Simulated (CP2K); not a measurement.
# MNDO run of AlBH2F2 (SMILES F[B](F)[AlH2])

What is the vertical electron affinity of AlBH2F2 at MNDO? 

The calculation is run with CP2K 2026.2.

4 further runs of the same task are left out: 4 set aside as unsound or not needed.

### 1 Starting point

AlBH2F2 has 6 atoms, charge 0, and is taken as a singlet. As SMILES, `F[B](F)[AlH2]`. Geometry: a GFN2-xTB relaxation, a rough one for these elements and not checked as a minimum.

Bond lengths: F1–B2 1.326 Å, B2–F3 1.326 Å, B2–Al4 2.141 Å, Al4–H5 1.557 Å, Al4–H6 1.557 Å. Angles: F1–B2–F3 110.9°, F1–B2–Al4 124.7°, F3–B2–Al4 124.4°, B2–Al4–H5 120.2°, B2–Al4–H6 120.1°, H5–Al4–H6 119.7°.

### 2 The energy at MNDO

Contents of molecule.inp:

```
&GLOBAL
    PROJECT_NAME molecule
    RUN_TYPE ENERGY
    PRINT_LEVEL MEDIUM
&END GLOBAL

&FORCE_EVAL
    METHOD Quickstep
    &DFT
        ! Quickstep
        &QS
            METHOD MNDO
            EPS_DEFAULT 1.0E-10
            &SE
                &COULOMB
                    CUTOFF [angstrom] 50
                    RC_RANGE [angstrom] 0
                &END COULOMB
                &EXCHANGE
                    CUTOFF [angstrom] 50
                    RC_RANGE [angstrom] 0
                &END EXCHANGE
            &END SE
        &END QS
        ! cluster boundary conditions
        &POISSON
            PERIODIC NONE
            POISSON_SOLVER ANALYTIC
        &END POISSON
        ! SCF settings
        &SCF
            SCF_GUESS ATOMIC
            EPS_SCF 1.0E-06
            MAX_SCF 100
            &DIAGONALIZATION
                ALGORITHM STANDARD
            &END DIAGONALIZATION
            &MIXING
                METHOD DIRECT_P_MIXING
                ALPHA 0.4
            &END MIXING
        &END SCF
        &PRINT
            &MOMENTS
                PERIODIC F
                REFERENCE COM
                MAX_MOMENT 1
            &END MOMENTS
            &MO ON
                ENERGIES T
                OCCUPATION_NUMBERS T
                NDIGITS 6
                &EACH
                    QS_SCF 0
                &END EACH
                ADD_LAST NUMERIC
            &END MO
            &HIRSHFELD OFF
            &END HIRSHFELD
        &END PRINT
    &END DFT
    ! atoms, cell and kinds
    &SUBSYS
        &CELL
            ABC 19 19.5 18.3
            PERIODIC NONE
        &END CELL
        &COORD
            F      1.399770    -1.612550     0.036860
            B      0.263650    -0.994570     0.330220
            F     -0.512320    -1.763540     1.082440
            Al    -0.256360     0.976800    -0.323820
            H      0.718270     1.784460    -1.230030
            H     -1.613000     1.609400     0.104320
        &END COORD
        &TOPOLOGY
            &CENTER_COORDINATES
            &END CENTER_COORDINATES
        &END TOPOLOGY
    &END SUBSYS
&END FORCE_EVAL
```

Command:

```sh
OMP_NUM_THREADS=1 cp2k.psmp molecule.inp > molecule.out
```

The program printed:

```text
CP2K| version string:                                       CP2K version 2026.2
[...]
 GLOBAL| Method name                                                        CP2K
[...]
 GLOBAL| Run type                                                         ENERGY
[...]
                             - Atoms:                                          6
[...]
                             - Spherical basis functions:                     18
[...]
 Number of electrons:                                                         22
[...]
     1 P_Mix/Diag. 0.40E+00    0.0     0.61965846       -36.6368112944 -3.66E+01
[...]
    15 DIIS/Diag.  0.43E-07    0.0     0.00000015       -40.6998536972 -4.55E-12
  *** SCF run converged in    15 steps ***
  Core-core repulsion energy [eV]:                           1077.79045413860354
  Core Hamiltonian energy [eV]:                             -1842.58692439351648
  Two-electron integral energy [eV]:                         -685.40574321228621
  Electronic energy [eV]:                                   -2185.28979599965942
  Total energy [eV]:                                        -1107.49934186105611
  Atomic reference energy [eV]:                              1101.46866534044830
  Heat of formation [kcal/mol]:                              -139.07071538073512
[...]
 SE_DIPOLE| Moment [Debye]          0.59463484      -2.28612036       0.75664083
 SE_DIPOLE| Derivative [a.u.]       0.00000000       0.00000000       0.00000000
 ENERGY| Total FORCE_EVAL ( QS ) energy [hartree]            -40.699853697231788
[...]
```

Run time: 0.4 s. Hardware: 1 thread of Arm Neoverse N1, shared host; peak memory 0.14 GiB.

### 3 The doublet anion

Contents of molecule.inp:

```
&GLOBAL
  PROJECT molecule
  RUN_TYPE ENERGY
  PRINT_LEVEL MEDIUM
&END
&FORCE_EVAL
  METHOD Quickstep
  &DFT
    CHARGE -1
    MULTIPLICITY 2
    SPIN_POLARIZED T
    &QS
      METHOD MNDO
      EPS_DEFAULT 1.0E-10
      &SE
        &COULOMB
          CUTOFF [angstrom] 50
          RC_RANGE [angstrom] 0
        &END
        &EXCHANGE
          CUTOFF [angstrom] 50
          RC_RANGE [angstrom] 0
        &END
      &END
    &END
    &POISSON
      PERIODIC NONE
      POISSON_SOLVER ANALYTIC
    &END
    &SCF
      SCF_GUESS ATOMIC
      EPS_SCF 1.0E-06
      MAX_SCF 100
      ADDED_MOS 8
      &DIAGONALIZATION
        ALGORITHM STANDARD
      &END
      &MIXING
        METHOD DIRECT_P_MIXING
        ALPHA 0.4
      &END
    &END
    &PRINT
      &MOMENTS
        PERIODIC F
        REFERENCE COM
        MAX_MOMENT 1
      &END
      &MO ON
        ENERGIES T
        OCCUPATION_NUMBERS T
        NDIGITS 6
        &EACH
          QS_SCF 0
        &END
        ADD_LAST NUMERIC
      &END
      &HIRSHFELD OFF
      &END
    &END
  &END
  &SUBSYS
    &CELL
      ABC 19 19.5 18.3
      PERIODIC NONE
    &END
    &COORD
      F      1.399770    -1.612550     0.036860
      B      0.263650    -0.994570     0.330220
      F     -0.512320    -1.763540     1.082440
      Al    -0.256360     0.976800    -0.323820
      H      0.718270     1.784460    -1.230030
      H     -1.613000     1.609400     0.104320
    &END
    &TOPOLOGY
      &CENTER_COORDINATES
      &END
    &END
  &END
&END
```

Command:

```sh
OMP_NUM_THREADS=1 cp2k.psmp -i molecule.inp -o molecule.out
```

The program printed:

```text
CP2K| version string:                                       CP2K version 2026.2
[...]
 GLOBAL| Method name                                                        CP2K
[...]
 GLOBAL| Run type                                                         ENERGY
[...]
 *** WARNING in qs_environment.F:2191 :: More ADDED_MOs requested for beta ***
 *** spin than available.                                                  ***
 *** WARNING in qs_environment.F:2210 :: More added MOs requested than     ***
 *** available. The full set of unoccupied MOs will be used. Use           ***
 *** 'ADDED_MOS -1' to always use all available MOs and to get rid of this ***
[...]
                             - Atoms:                                          6
[...]
                             - Spherical basis functions:                     18
[...]
 Number of electrons:                                                         12
[...]
     1 P_Mix/Diag. 0.40E+00    0.0     0.58544595       -36.9616856716 -3.70E+01
[...]
    28 DIIS/Diag.  0.19E-06    0.0     0.00000030       -40.7179823870 -3.31E-12
  *** SCF run converged in    28 steps ***
  Core-core repulsion energy [eV]:                           1077.79045413860354
  Core Hamiltonian energy [eV]:                             -1870.15634074499167
  Two-electron integral energy [eV]:                         -631.25352398310440
  Electronic energy [eV]:                                   -2185.78310273654370
  Total energy [eV]:                                        -1107.99264859794016
  Atomic reference energy [eV]:                              1101.46866534044830
  Heat of formation [kcal/mol]:                              -150.44663988375959
[...]
 SE_DIPOLE| Moment [Debye]         -0.70203903       2.68850662      -0.88141408
 SE_DIPOLE| Derivative [a.u.]       0.00000000       0.00000000       0.00000000
 ENERGY| Total FORCE_EVAL ( QS ) energy [hartree]            -40.717982387028840
[...]
```

Run time: 0.46 s. Hardware: 1 thread of Arm Neoverse N1, shared host; peak memory 0.14 GiB.

### 4 Results

At MNDO:

| quantity | value |
| --- | --- |
| singlet AlBH2F2: total energy | -40.69985 Eh |
| singlet AlBH2F2: dipole moment | 2.48 D |
| singlet AlBH2F2: HOMO energy | -11.15 eV |
| singlet AlBH2F2: heat of formation | -139.1 kcal/mol |
| doublet anion: total energy | -40.71798 Eh |
| doublet anion: HOMO energy (highest over α and β) | -0.62 eV |
| doublet anion: LUMO energy (lowest over α and β) | 5.18 eV |
| doublet anion: heat of formation | -150.4 kcal/mol |
| vertical electron affinity (to the doublet anion) | 0.493 eV |

What this shows: At fixed nuclei the extra electron is bound by 0.49 eV (11.4 kcal/mol). A minimal valence basis can't be trusted even for the sign of an electron affinity.
